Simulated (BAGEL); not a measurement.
# Si5H12 (SMILES [SiH3][Si]([SiH3])([SiH3])[SiH3]): a chain of runs

Wanted: a single-point energy (HF/6-31G*), then the energy (NEVPT2(2,2)/6-31G*) of Si5H12. 

The results are computed with BAGEL 1.2.2.

1 further run of the same task is left out (set aside as unsound or not needed).

## 1. The structure to begin with

The species is Si5H12 (17 atoms), meant as a singlet with charge 0. SMILES: `[SiH3][Si]([SiH3])([SiH3])[SiH3]`. The Si4–H12 distance was set to 2.380 Å, away from the relaxed value. At this shape a bond of the SMILES string is far longer than usual.

Bond lengths: Si1–Si2 2.336 Å, Si2–Si3 2.336 Å, Si2–Si4 2.336 Å, Si2–Si5 2.336 Å, Si1–H6 1.488 Å, Si1–H7 1.488 Å, Si1–H8 1.488 Å, Si3–H9 1.488 Å, Si3–H10 1.488 Å, Si3–H11 1.488 Å, Si4–H13 1.488 Å, Si4–H14 1.488 Å, Si5–H15 1.488 Å, Si5–H16 1.488 Å, Si5–H17 1.488 Å. Some angles: Si1–Si2–Si3 109.4°, Si1–Si2–Si4 109.5°, Si1–Si2–Si5 109.5°, Si3–Si2–Si4 109.5°, Si3–Si2–Si5 109.4°, Si4–Si2–Si5 109.6°, Si2–Si1–H6 110.2°, Si2–Si1–H7 110.2°, Si2–Si1–H8 110.3°, Si2–Si3–H9 110.2°. A long bond or contact: Si4–H12 2.380 Å.

## 2. The energy at HF/6-31G(d) (density fitting with svp-jkfit, spherical functions) (run 1)

Input file calc.json:

```json
{ "bagel" : [

{
  "title" : "molecule",
  "basis" : "6-31gs.json",
  "df_basis" : "svp-jkfit",
  "angstrom" : false,
  "geometry" : [
    { "atom" : "Si", "xyz" : [ -0.98874061,  3.07046102, -5.17285504 ] },
    { "atom" : "Si", "xyz" : [ -0.28727428,  0.86382783, -1.41494566 ] },
    { "atom" : "Si", "xyz" : [  3.90300443,  1.42110806, -0.14542765 ] },
    { "atom" : "Si", "xyz" : [ -1.06999884, -3.43170863, -2.06179892 ] },
    { "atom" : "Si", "xyz" : [ -2.98807085,  2.40187592,  1.71954306 ] },
    { "atom" : "H", "xyz" : [ -0.50893915,  5.81472130, -4.79245317 ] },
    { "atom" : "H", "xyz" : [  0.72807557,  2.12692077, -7.18994870 ] },
    { "atom" : "H", "xyz" : [ -3.64777424,  2.72974340, -6.02096412 ] },
    { "atom" : "H", "xyz" : [  4.38601843,  0.03367114,  2.25187891 ] },
    { "atom" : "H", "xyz" : [  4.43741898,  4.15025053,  0.26936723 ] },
    { "atom" : "H", "xyz" : [  5.65515850,  0.44941089, -2.11792378 ] },
    { "atom" : "H", "xyz" : [ -0.31350556, -5.74079899,  1.72399714 ] },
    { "atom" : "H", "xyz" : [  0.61223536, -4.43439731, -4.07964847 ] },
    { "atom" : "H", "xyz" : [ -3.74320541, -3.82571652, -2.83904327 ] },
    { "atom" : "H", "xyz" : [ -5.66978120,  2.04358385,  0.95477090 ] },
    { "atom" : "H", "xyz" : [ -2.55059926,  1.03635982,  4.13820353 ] },
    { "atom" : "H", "xyz" : [ -2.52924535,  5.14424647,  2.13811740 ] }
  ]
},
{
  "title" : "hf"
},
{
  "title" : "print",
  "file" : "orbitals.molden",
  "orbitals" : true
}

]}
```

The basis set 6-31G* is read from a file made from the Basis Set Exchange's data (not shown).

Launch:

```console
$ BAGEL_NUM_THREADS=1 BAGEL calc.json > calc.out
```

What it wrote:

```text
* using 1 threads per process

  ===============================================================
  ===============================================================

  *** Geometry ***

  { "atom" : "Si", "xyz" : [     -0.988741,      3.070461,     -5.172855 ] },
  { "atom" : "Si", "xyz" : [     -0.287274,      0.863828,     -1.414946 ] },
  { "atom" : "Si", "xyz" : [      3.903004,      1.421108,     -0.145428 ] },
  { "atom" : "Si", "xyz" : [     -1.069999,     -3.431709,     -2.061799 ] },
  { "atom" : "Si", "xyz" : [     -2.988071,      2.401876,      1.719543 ] },
  { "atom" : "H", "xyz" : [     -0.508939,      5.814721,     -4.792453 ] },
  { "atom" : "H", "xyz" : [      0.728076,      2.126921,     -7.189949 ] },
  { "atom" : "H", "xyz" : [     -3.647774,      2.729743,     -6.020964 ] },
  { "atom" : "H", "xyz" : [      4.386018,      0.033671,      2.251879 ] },
  { "atom" : "H", "xyz" : [      4.437419,      4.150251,      0.269367 ] },
  { "atom" : "H", "xyz" : [      5.655158,      0.449411,     -2.117924 ] },
  { "atom" : "H", "xyz" : [     -0.313506,     -5.740799,      1.723997 ] },
  { "atom" : "H", "xyz" : [      0.612235,     -4.434397,     -4.079648 ] },
  { "atom" : "H", "xyz" : [     -3.743205,     -3.825717,     -2.839043 ] },
  { "atom" : "H", "xyz" : [     -5.669781,      2.043584,      0.954771 ] },
  { "atom" : "H", "xyz" : [     -2.550599,      1.036360,      4.138204 ] },
  { "atom" : "H", "xyz" : [     -2.529245,      5.144246,      2.138117 ] },

  Number of auxiliary basis functions:      856

  Since a DF basis is specified, we compute 2- and 3-index integrals:
    o Being stored without compression. Storage requirement is 0.089 GB

  Number of basis functions:      114
  Number of electrons      :       82

    * METHOD: MOLECULE                             1.12

  *** RHF ***

  === Nuclear Repulsion ===
   494.6891036997

      * DIIS with orbital gradients will be used.

  === RHF iteration (6-31gs.json) ===
      0      -1451.33619234          0.00701561           0.48
      1      -1451.43379040          0.00239449           0.47
      2      -1451.44381981          0.00083478           0.50
      3      -1451.44521184          0.00010398           0.50
      4      -1451.44524017          0.00002684           0.50
      5      -1451.44524252          0.00000669           0.50
      6      -1451.44524270          0.00000180           0.48
      7      -1451.44524272          0.00000041           0.47
      8      -1451.44524272          0.00000013           0.47
      9      -1451.44524272          0.00000005           0.48
     10      -1451.44524272          0.00000002           0.49
     11      -1451.44524272          0.00000001           0.50
    * SCF iteration converged.

    * Permanent dipole moment:
           (    0.070546,    -0.534840,     0.508394) a.u.

    * METHOD: HF                                   6.65

    * METHOD: PRINT                                0.03

  ===============================================================
```

Run time: 8.1 s. Hardware: 1 thread of Arm Neoverse V1, shared host; peak memory 0.34 GiB.

## 3. The energy at NEVPT2(2,2)/6-31G(d) (density fitting with svp-jkfit, spherical functions) (run 2)

Input file input.json:

```json
{ "bagel" : [

{
  "title" : "molecule",
  "basis" : "6-31gs.json",
  "df_basis" : "svp-jkfit",
  "angstrom" : false,
  "geometry" : [
    { "atom" : "Si", "xyz" : [    -0.98874061,     3.07046102,    -5.17285504 ] },
    { "atom" : "Si", "xyz" : [    -0.28727428,     0.86382783,    -1.41494566 ] },
    { "atom" : "Si", "xyz" : [     3.90300443,     1.42110806,    -0.14542765 ] },
    { "atom" : "Si", "xyz" : [    -1.06999884,    -3.43170863,    -2.06179892 ] },
    { "atom" : "Si", "xyz" : [    -2.98807085,     2.40187592,     1.71954306 ] },
    { "atom" : "H", "xyz" : [    -0.50893915,     5.81472130,    -4.79245317 ] },
    { "atom" : "H", "xyz" : [     0.72807557,     2.12692077,    -7.18994870 ] },
    { "atom" : "H", "xyz" : [    -3.64777424,     2.72974340,    -6.02096412 ] },
    { "atom" : "H", "xyz" : [     4.38601843,     0.03367114,     2.25187891 ] },
    { "atom" : "H", "xyz" : [     4.43741898,     4.15025053,     0.26936723 ] },
    { "atom" : "H", "xyz" : [     5.65515850,     0.44941089,    -2.11792378 ] },
    { "atom" : "H", "xyz" : [    -0.31350556,    -5.74079899,     1.72399714 ] },
    { "atom" : "H", "xyz" : [     0.61223536,    -4.43439731,    -4.07964847 ] },
    { "atom" : "H", "xyz" : [    -3.74320541,    -3.82571652,    -2.83904327 ] },
    { "atom" : "H", "xyz" : [    -5.66978120,     2.04358385,     0.95477090 ] },
    { "atom" : "H", "xyz" : [    -2.55059926,     1.03635982,     4.13820353 ] },
    { "atom" : "H", "xyz" : [    -2.52924535,     5.14424647,     2.13811740 ] }
  ]
},

{ "title" : "hf" },

{
  "title" : "nevpt2",
  "nstate" : 1,
  "nact" : 2,
  "nclosed" : 40,
  "nspin" : 0,
  "active" : [41, 42],
  "maxiter" : 200,
  "natocc" : true,
  "ncore" : 25
},

{ "title" : "print", "file" : "orbitals.molden", "orbitals" : true }

]}
```

The basis set 6-31G* is read from a file made from the Basis Set Exchange's data (not shown).

Launch:

```console
$ BAGEL_NUM_THREADS=1 BAGEL input.json > input.out
```

What it wrote:

```text
* using 1 threads per process

  ===============================================================
  ===============================================================

  *** Geometry ***

  { "atom" : "Si", "xyz" : [     -0.988741,      3.070461,     -5.172855 ] },
  { "atom" : "Si", "xyz" : [     -0.287274,      0.863828,     -1.414946 ] },
  { "atom" : "Si", "xyz" : [      3.903004,      1.421108,     -0.145428 ] },
  { "atom" : "Si", "xyz" : [     -1.069999,     -3.431709,     -2.061799 ] },
  { "atom" : "Si", "xyz" : [     -2.988071,      2.401876,      1.719543 ] },
  { "atom" : "H", "xyz" : [     -0.508939,      5.814721,     -4.792453 ] },
  { "atom" : "H", "xyz" : [      0.728076,      2.126921,     -7.189949 ] },
  { "atom" : "H", "xyz" : [     -3.647774,      2.729743,     -6.020964 ] },
  { "atom" : "H", "xyz" : [      4.386018,      0.033671,      2.251879 ] },
  { "atom" : "H", "xyz" : [      4.437419,      4.150251,      0.269367 ] },
  { "atom" : "H", "xyz" : [      5.655158,      0.449411,     -2.117924 ] },
  { "atom" : "H", "xyz" : [     -0.313506,     -5.740799,      1.723997 ] },
  { "atom" : "H", "xyz" : [      0.612235,     -4.434397,     -4.079648 ] },
  { "atom" : "H", "xyz" : [     -3.743205,     -3.825717,     -2.839043 ] },
  { "atom" : "H", "xyz" : [     -5.669781,      2.043584,      0.954771 ] },
  { "atom" : "H", "xyz" : [     -2.550599,      1.036360,      4.138204 ] },
  { "atom" : "H", "xyz" : [     -2.529245,      5.144246,      2.138117 ] },

  Number of auxiliary basis functions:      856

  Since a DF basis is specified, we compute 2- and 3-index integrals:
    o Being stored without compression. Storage requirement is 0.089 GB

  Number of basis functions:      114
  Number of electrons      :       82

    * METHOD: MOLECULE                             1.12

  *** RHF ***

  === Nuclear Repulsion ===
   494.6891036997

      * DIIS with orbital gradients will be used.

  === RHF iteration (6-31gs.json) ===
      0      -1451.33619234          0.00701561           0.51
      1      -1451.43379040          0.00239449           0.49
      2      -1451.44381981          0.00083478           0.49
      3      -1451.44521184          0.00010398           0.53
      4      -1451.44524017          0.00002684           0.52
      5      -1451.44524252          0.00000669           0.51
      6      -1451.44524270          0.00000180           0.51
      7      -1451.44524272          0.00000041           0.51
      8      -1451.44524272          0.00000013           0.52
      9      -1451.44524272          0.00000005           0.51
     10      -1451.44524272          0.00000002           0.50
     11      -1451.44524272          0.00000001           0.50
    * SCF iteration converged.

    * Permanent dipole moment:
           (    0.070546,    -0.534840,     0.508394) a.u.

    * METHOD: HF                                   6.92

    * freezing 25 orbitals
  ---------------------------
      CASSCF calculation
  ---------------------------

    ==== Active orbitals : =====
         Orbital 41
         Orbital 42
    ============================

    * nstate   :      1
    * nclosed  :     40
    * nact     :      2
    * nvirt    :     72
  === CASSCF iteration (6-31gs.json) ===

    * Using the second-order algorithm

      0  0     -1451.45757662     1.25e-03      0.10

      1  0     -1451.47172190     1.42e-03      2.06

      2  0     -1451.48240414     5.91e-04      2.09

      3  0     -1451.48315212     2.18e-04      2.08

      4  0     -1451.48320020     6.41e-05      2.07

      5  0     -1451.48320356     1.74e-05      2.09

      6  0     -1451.48320379     4.65e-06      2.03

      7  0     -1451.48320381     1.23e-06      2.14

      8  0     -1451.48320381     3.27e-07      2.08

      9  0     -1451.48320381     8.68e-08      2.01

     10  0     -1451.48320381     2.30e-08      1.81

     11  0     -1451.48320381     6.09e-09      1.82

    * Second-order optimization converged. *

     guess   0:   closed 1.                   open ..

  === FCI iteration ===

      0  0     -1451.44286691     7.01e-02      0.00
      1  0     -1451.48291426     5.30e-03      0.00
      2  0 *   -1451.48320381     8.47e-16      0.00

     * ci vector, state   0, <S^2> = 0.0000
       2.     0.9608838957
       .2    -0.2769515103

  === DF-NEVPT2 calculation ===

    * 3-index integral transformation done
    * assembly done

      NEVPT2 correlation energy:   -0.3885809999      0.40

          (+0)     -0.3645290163
          (+0)'    -0.0046812831
          (+1)     -0.0054366335
          (+1)'    -0.0000000000
          (+2)     -0.0002456779
          (-1)     -0.0126482415
          (-1)'     0.0000000000
          (-2)     -0.0010401476

      NEVPT2 total energy:       -1451.8717848106

    * METHOD: NEVPT2                              24.64

    * METHOD: PRINT                                0.03

  ===============================================================
```

It took 33 s on 1 thread of Arm Neoverse V1, shared host; peak memory 0.34 GiB.

## 4. Outcome

| quantity | value |
| --- | --- |
| run 1, HF/6-31G*: total energy | -1451.44524 Eh |
| run 1, HF/6-31G*: dipole moment | 1.88 D |
| run 1, HF/6-31G*: HOMO energy | -9.57 eV |
| run 1, HF/6-31G*: LUMO energy | 1.16 eV |
| run 1, HF/6-31G*: HOMO–LUMO gap | 10.73 eV |
| run 2, NEVPT2(2,2)/6-31G*: total energy | -1451.87178 Eh |
